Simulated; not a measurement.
# CH5NOSn: vertical spin-state energies, by script

Which spin state of CH5NOSn lies lowest at this geometry? Wanted for CH5NOSn: vertical spin-state energies.

Computed with an electronic-structure code, driven from Python. Level of theory: PBE/def2-SVP.

## Step 1: The structure

Bond lengths: N1–Sn2 2.015 Å, Sn2–C3 2.111 Å, Sn2–O4 2.003 Å, C3–O4 1.253 Å, N1–H5 1.032 Å, N1–H6 1.078 Å, Sn2–H7 1.742 Å, C3–H8 1.126 Å, C3–H9 1.150 Å. Angles (14 of 16 angles, heavy atoms first): N1–Sn2–C3 112.5°, N1–Sn2–O4 108.4°, C3–Sn2–O4 35.4°, Sn2–C3–O4 67.6°, Sn2–O4–C3 77.0°, N1–Sn2–H7 117.3°, C3–Sn2–H7 126.0°, O4–Sn2–H7 106.8°, Sn2–N1–H5 111.3°, Sn2–N1–H6 109.3°, Sn2–C3–H8 116.1°, Sn2–C3–H9 113.4°, O4–C3–H8 116.0°, O4–C3–H9 112.6°.

No structure file is read: the coordinates are typed or built in the script.

## Step 2: The code

Contents of spin.py:

```python
# -*- coding: utf-8 -*-
"""Vertical spin-state energies of CH5NOSn."""

import warnings

import dft as az

warnings.simplefilter("ignore", az.DeckWarning)

geometry_ang = [
    ("N", [-0.3276, 1.7173, -0.7076]),
    ("Sn", [-0.0984, 0.3159, 0.7226]),
    ("C", [0.3857, -1.5786, -0.073]),
    ("O", [-0.8512, -1.411, 0.0413]),
    ("H", [0.2594, 1.5119, -1.531]),
    ("H", [-0.0243, 2.6756, -0.3193]),
    ("H", [-0.8496, 0.6182, 2.2653]),
    ("H", [0.7884, -1.5863, -1.1243]),
    ("H", [0.806, -2.3093, 0.7088]),
]
mol = az.Crystal.molecule()
for symbol, xyz in geometry_ang:
    mol = mol.atom(symbol, xyz)

calculation = mol.calculation().basis(gaussian="def2-SVP").functional("PBE")
found = {}
for unpaired in [0, 2]:
    report = calculation.spin("collinear", total=unpaired).run(threads=1, pin="off").report
    s = unpaired / 2
    found[unpaired] = report["free_energy_ev"]
    print(f"2S+1 = {unpaired + 1}: E = {found[unpaired]:.5f} eV, <S^2> = {abs(report['mean_field']['state']['spin_squared']):.3f} (pure state {s * (s + 1):.2f})")
lowest = min(found, key=found.get)
for unpaired, e in found.items():
    print(f"multiplicity {unpaired + 1}: {23.060548 * (e - found[lowest]):.1f} kcal/mol above the lowest")
```

## Step 3: Running it

On the command line:

```bash
$ python spin.py
```

Standard output:

```text
2S+1 = 1: E = -10475.23252 eV, <S^2> = 0.000 (pure state 0.00)
2S+1 = 3: E = -10473.11276 eV, <S^2> = 2.004 (pure state 2.00)
multiplicity 1: 0.0 kcal/mol above the lowest
multiplicity 3: 48.9 kcal/mol above the lowest
```

It took 11 s on 1 thread of Arm Neoverse V2, shared host; peak memory 0.21 GiB.

## Step 4: What each run gave

The 2 runs, in the order started:

| run | 2S+1 | energy from run 1 (eV) | <S²> | SCF cycles | CPU time (s) |
| --- | --- | --- | --- | --- | --- |
| 1 | 1 | 0.0000 | 0.00 | 20 | 4.4 |
| 2 | 3 | 2.1198 | 2.00 | 29 | 5.8 |

## Step 5: What came out

```
        quantity             value
   runs compared                 2
          lowest  run 1 (2S+1 = 1)
next above it by          2.120 eV
```

**Reading.** In order: multiplicity 1 (+0.00 eV) and multiplicity 3 (+2.12 eV), all at the one geometry. What to keep in mind:
- The geometry is a force-field or estimated start, not a minimum of this method, and the basis set is short of its limit. All parts are taken at fixed geometry, without zero-point energy.
- def2 sets replace the cores of elements past krypton by effective core potentials.
- Spin-orbit coupling, which mixes and shifts the spin states of heavy atoms, is left out.
